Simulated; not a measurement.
Run this with the program, Python API and show what comes out.

The script, `fh5ossi2.py`:
```python
"""Cost of removing each kind of hydrogen from FH5OSSi2, fragments frozen."""

import dft as az


def total_energy(molecule, charge=0, unpaired=0):
    calc = (
        molecule.calculation()
        .basis(gaussian="def2-TZVP")
        .functional("b3lyp")
    )
    if charge:
        calc = calc.charge(charge)
    if unpaired:
        calc = calc.spin("collinear", total=unpaired)
    return calc.run().report["free_energy_ev"]

def without(molecule, index):
    rest = az.Crystal.molecule()
    for i, site in enumerate(molecule.cartesian_sites):
        if i != index:
            rest = rest.atom(site.symbol, site.position_ang)
    return rest


def main() -> None:
    geometry_ang = [
        ("O", (-2.243, 0.9537, -1.1293)),
        ("Si", (-1.074, -0.0115, -0.6551)),
        ("S", (0.2753, 1.2645, 0.3199)),
        ("Si", (1.6272, -0.351, 0.9233)),
        ("F", (2.1088, -1.111, -0.3968)),
        ("H", (-2.0946, 1.9581, -1.0316)),
        ("H", (-1.5892, -1.0105, 0.2892)),
        ("H", (-0.419, -0.6171, -1.8508)),
        ("H", (2.7014, 0.1893, 1.7462)),
        ("H", (0.7902, -1.3156, 1.7878)),
    ]
    molecule = az.Crystal.molecule()
    for symbol, xyz in geometry_ang:
        molecule = molecule.atom(symbol, xyz)

    whole = total_energy(molecule, 0)
    hydrogen = total_energy(az.Crystal.molecule().atom("H", (0, 0, 0)), 0, 1)
    print(f"E(molecule) = {whole:.5f} eV, E(H) = {hydrogen:.5f} eV")
    for index in [5, 7, 9]:
        radical = total_energy(without(molecule, index), 0, 1)
        print(f"H{index}: homolysis {(radical + hydrogen - whole):.3f} eV")


if __name__ == "__main__":
    main()
```

```console
$ python fh5ossi2.py
E(molecule) = -31444.76195 eV, E(H) = -13.66431 eV
H5: homolysis 5.140 eV
H7: homolysis 4.053 eV
H9: homolysis 4.061 eV
```

Notes:
- Total energies depend on the basis set; only differences at equal settings carry meaning.
- The geometry is a force-field or estimated start, not a minimum of this method, and the basis set is short of its limit. All parts are taken at fixed geometry, without zero-point energy.
- b3lyp holds the VWN-RPA fit, as in Gaussian; the form of ORCA and Turbomole is b3lyp5.
- Wall time of the script: 2.3 min on 1 thread of Arm Neoverse V1 (shared host), peak memory 0.98 GiB.
